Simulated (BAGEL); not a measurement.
# triplet C2H6BN: levels of theory compared

We compute a comparison of 3 runs (UHF/STO-3G, ROHF/6-31G*, UHF/6-31G*) of triplet C2H6BN. 

The results are computed with BAGEL 1.2.2.

1 further run of the same task is left out (set aside as unsound or not needed).

## (1) The structure to begin with

C2H6BN has 10 atoms, charge 0, and is taken as a triplet. As SMILES of the parent species, `CC1BN1`. Geometry: relaxed at PBE0-D4/def2-TZVP. That shape belongs to the parent species and isn't relaxed for this state.

Bond lengths: C1–C2 1.507 Å, C2–B3 1.564 Å, C2–N4 1.468 Å, B3–N4 1.343 Å, C1–H5 1.096 Å, C1–H6 1.094 Å, C1–H7 1.093 Å, C2–H8 1.092 Å, B3–H9 1.184 Å, N4–H10 1.003 Å. Some angles: C1–C2–B3 123.9°, C1–C2–N4 118.5°, B3–C2–N4 52.5°, C2–B3–N4 60.1°, C2–N4–B3 67.4°, C1–C2–H8 113.5°, B3–C2–H8 119.4°, N4–C2–H8 114.5°, C2–C1–H5 112.0°, C2–C1–H6 110.3°.

## (2) A single-point energy at UHF/STO-3G (density fitting with qzvpp-jkfit) (run 1)

input.json reads:

```json
{ "bagel" : [

{
  "title" : "molecule",
  "basis" : "sto-3g",
  "df_basis" : "qzvpp-jkfit",
  "angstrom" : "true",
  "geometry" : [
    { "atom" : "C", "xyz" : [      -0.871700,       0.715400,      -0.584800 ] },
    { "atom" : "C", "xyz" : [      -0.193900,      -0.495100,       0.002500 ] },
    { "atom" : "B", "xyz" : [       0.728800,      -0.451600,       1.264200 ] },
    { "atom" : "N", "xyz" : [       1.273100,      -0.527900,       0.038400 ] },
    { "atom" : "H", "xyz" : [      -0.847600,       0.709100,      -1.680400 ] },
    { "atom" : "H", "xyz" : [      -1.921700,       0.746400,      -0.281000 ] },
    { "atom" : "H", "xyz" : [      -0.397800,       1.639500,      -0.244000 ] },
    { "atom" : "H", "xyz" : [      -0.661100,      -1.438800,      -0.287800 ] },
    { "atom" : "H", "xyz" : [       0.968600,      -0.379500,       2.421400 ] },
    { "atom" : "H", "xyz" : [       2.006400,      -0.568700,      -0.645400 ] }
  ]
},

{
  "title" : "uhf",
  "nopen" : 2
},

{
  "title" : "print",
  "file" : "orbitals.molden",
  "orbitals" : "true"
}

]}
```

The run is started by

```
$ BAGEL_NUM_THREADS=1 BAGEL input.json > input.out
```

What it wrote:

```text
* using 1 threads per process

  ===============================================================
  ===============================================================

  *** Geometry ***

  { "atom" : "C", "xyz" : [     -1.647274,      1.351910,     -1.105112 ] },
  { "atom" : "C", "xyz" : [     -0.366418,     -0.935603,      0.004724 ] },
  { "atom" : "B", "xyz" : [      1.377232,     -0.853400,      2.388992 ] },
[... 6 lines of this table left out ...]
  { "atom" : "H", "xyz" : [      3.791546,     -1.074687,     -1.219629 ] },

  Number of auxiliary basis functions:      410

  Since a DF basis is specified, we compute 2- and 3-index integrals:
    o Being stored without compression. Storage requirement is 0.002 GB

  Number of basis functions:       26
  Number of electrons      :       30

    * METHOD: MOLECULE                             0.12

  *** Open-shell HF ***

  === Nuclear Repulsion ===
   108.6475929836

      * DIIS with orbital gradients will be used.

  === UHF iteration (sto-3g) ===
      0       -156.03263142          0.03417658           0.02
      1       -156.10995088          0.01144573           0.02
      2       -156.11945990          0.00438845           0.02
[... 23 lines of this table left out ...]
     26       -156.12253387          0.00000001           0.02
    * SCF iteration converged.

    * S^2 (UHF) is 2.0204

    * Permanent dipole moment:
           (    0.589572,    -0.080681,     1.031886) a.u.

    * METHOD: UHF                                  0.47

    * METHOD: PRINT                                0.00

  ===============================================================
```

Wall time 0.76 s (1 thread of Arm Neoverse V1, shared host); peak memory 0.082 GiB.

## (3) The energy at ROHF/6-31G(d) (density fitting with qzvpp-jkfit, spherical functions) (run 2)

hf.json reads:

```json
{ "bagel" : [

{
  "title" : "molecule",
  "basis" : "6-31gs.json",
  "df_basis" : "qzvpp-jkfit",
  "angstrom" : "true",
  "geometry" : [
    { "atom" : "C", "xyz" : [      -0.871700,       0.715400,      -0.584800 ] },
    { "atom" : "C", "xyz" : [      -0.193900,      -0.495100,       0.002500 ] },
    { "atom" : "B", "xyz" : [       0.728800,      -0.451600,       1.264200 ] },
    { "atom" : "N", "xyz" : [       1.273100,      -0.527900,       0.038400 ] },
    { "atom" : "H", "xyz" : [      -0.847600,       0.709100,      -1.680400 ] },
    { "atom" : "H", "xyz" : [      -1.921700,       0.746400,      -0.281000 ] },
    { "atom" : "H", "xyz" : [      -0.397800,       1.639500,      -0.244000 ] },
    { "atom" : "H", "xyz" : [      -0.661100,      -1.438800,      -0.287800 ] },
    { "atom" : "H", "xyz" : [       0.968600,      -0.379500,       2.421400 ] },
    { "atom" : "H", "xyz" : [       2.006400,      -0.568700,      -0.645400 ] }
  ]
},

{
  "title" : "rohf",
  "nopen" : 2
},

{
  "title" : "print",
  "file" : "orbitals.molden",
  "orbitals" : "true"
}

]}
```

The basis set 6-31G* is read from a file made from the Basis Set Exchange's data (not shown).

The run is started by

```
$ BAGEL_NUM_THREADS=1 BAGEL hf.json > hf.out
```

What it wrote:

```text
* using 1 threads per process

  ===============================================================
  ===============================================================

  *** Geometry ***

  { "atom" : "C", "xyz" : [     -1.647274,      1.351910,     -1.105112 ] },
  { "atom" : "C", "xyz" : [     -0.366418,     -0.935603,      0.004724 ] },
  { "atom" : "B", "xyz" : [      1.377232,     -0.853400,      2.388992 ] },
[... 6 lines of this table left out ...]
  { "atom" : "H", "xyz" : [      3.791546,     -1.074687,     -1.219629 ] },

  Number of auxiliary basis functions:      410

  Since a DF basis is specified, we compute 2- and 3-index integrals:
    o Being stored without compression. Storage requirement is 0.015 GB

  Number of basis functions:       68
  Number of electrons      :       30

    * METHOD: MOLECULE                             0.16

  *** Open-shell HF ***

  === Nuclear Repulsion ===
   108.6475929836

      * DIIS with orbital gradients will be used.

  === ROHF iteration (6-31gs.json) ===
      0       -157.89874053          0.04615671           0.05
      1       -158.05473715          0.02534170           0.05
      2       -158.09166442          0.01450431           0.05
[... 22 lines of this table left out ...]
     25       -158.11125848          0.00000001           0.05
    * SCF iteration converged.

    * S^2 (ROHF) is 2.0000

    * Permanent dipole moment:
           (    0.524560,    -0.082636,     1.234849) a.u.

    * METHOD: ROHF                                 1.51

    * METHOD: PRINT                                0.01

  ===============================================================
```

Wall time 1.8 s (1 thread of Arm Neoverse V1, shared host); peak memory 0.084 GiB.

## (4) A single-point energy at UHF/6-31G(d) (density fitting with qzvpp-jkfit, spherical functions) (run 3)

Edit hf.json of step 3 so:

```diff
@@ -22,3 +22,3 @@
 {
-  "title" : "rohf",
+  "title" : "uhf",
   "nopen" : 2
```

The basis set 6-31G* is read from a file made from the Basis Set Exchange's data (not shown).

The run is started by

```
$ BAGEL_NUM_THREADS=1 BAGEL hf.json > hf.out
```

What it wrote:

```text
* using 1 threads per process

  ===============================================================
  ===============================================================

  *** Geometry ***

  { "atom" : "C", "xyz" : [     -1.647274,      1.351910,     -1.105112 ] },
  { "atom" : "C", "xyz" : [     -0.366418,     -0.935603,      0.004724 ] },
  { "atom" : "B", "xyz" : [      1.377232,     -0.853400,      2.388992 ] },
[... 6 lines of this table left out ...]
  { "atom" : "H", "xyz" : [      3.791546,     -1.074687,     -1.219629 ] },

  Number of auxiliary basis functions:      410

  Since a DF basis is specified, we compute 2- and 3-index integrals:
    o Being stored without compression. Storage requirement is 0.015 GB

  Number of basis functions:       68
  Number of electrons      :       30

    * METHOD: MOLECULE                             0.16

  *** Open-shell HF ***

  === Nuclear Repulsion ===
   108.6475929836

      * DIIS with orbital gradients will be used.

  === UHF iteration (6-31gs.json) ===
      0       -157.89874053          0.04615671           0.05
      1       -158.05946839          0.02521190           0.05
      2       -158.09744473          0.01434529           0.05
[... 26 lines of this table left out ...]
     29       -158.11712050          0.00000001           0.05
    * SCF iteration converged.

    * S^2 (UHF) is 2.0203

    * Permanent dipole moment:
           (    0.525818,    -0.083669,     1.236277) a.u.

    * METHOD: UHF                                  1.70

    * METHOD: PRINT                                0.01

  ===============================================================
```

Run time: 2 s. Hardware: 1 thread of Arm Neoverse V1, shared host; peak memory 0.084 GiB.

## (5) Overview of the runs

```
run                                                                level  energy (Eh)  dipole moment (D)   ⟨S²⟩  wall time
  1                        UHF/STO-3G (density fitting with qzvpp-jkfit)  -156.122534               3.03  2.020     0.76 s
  2  ROHF/6-31G* (density fitting with qzvpp-jkfit, spherical functions)  -158.111258               3.42  2.000      1.8 s
  3   UHF/6-31G* (density fitting with qzvpp-jkfit, spherical functions)  -158.117120               3.42  2.020        2 s
```

## (6) Outcome

```
            quantity          value
 run 3: total energy  -158.11712 Eh
run 3: dipole moment         3.42 D
         run 3: ⟨S²⟩          2.020
```

In words: The dipole moment (its size) runs from 3.03 D (UHF/STO-3G) to 3.42 D (UHF/6-31G*). In run 1 the basis is minimal, so the values are rough. All runs together took 4.6 s, the longest 2 s.
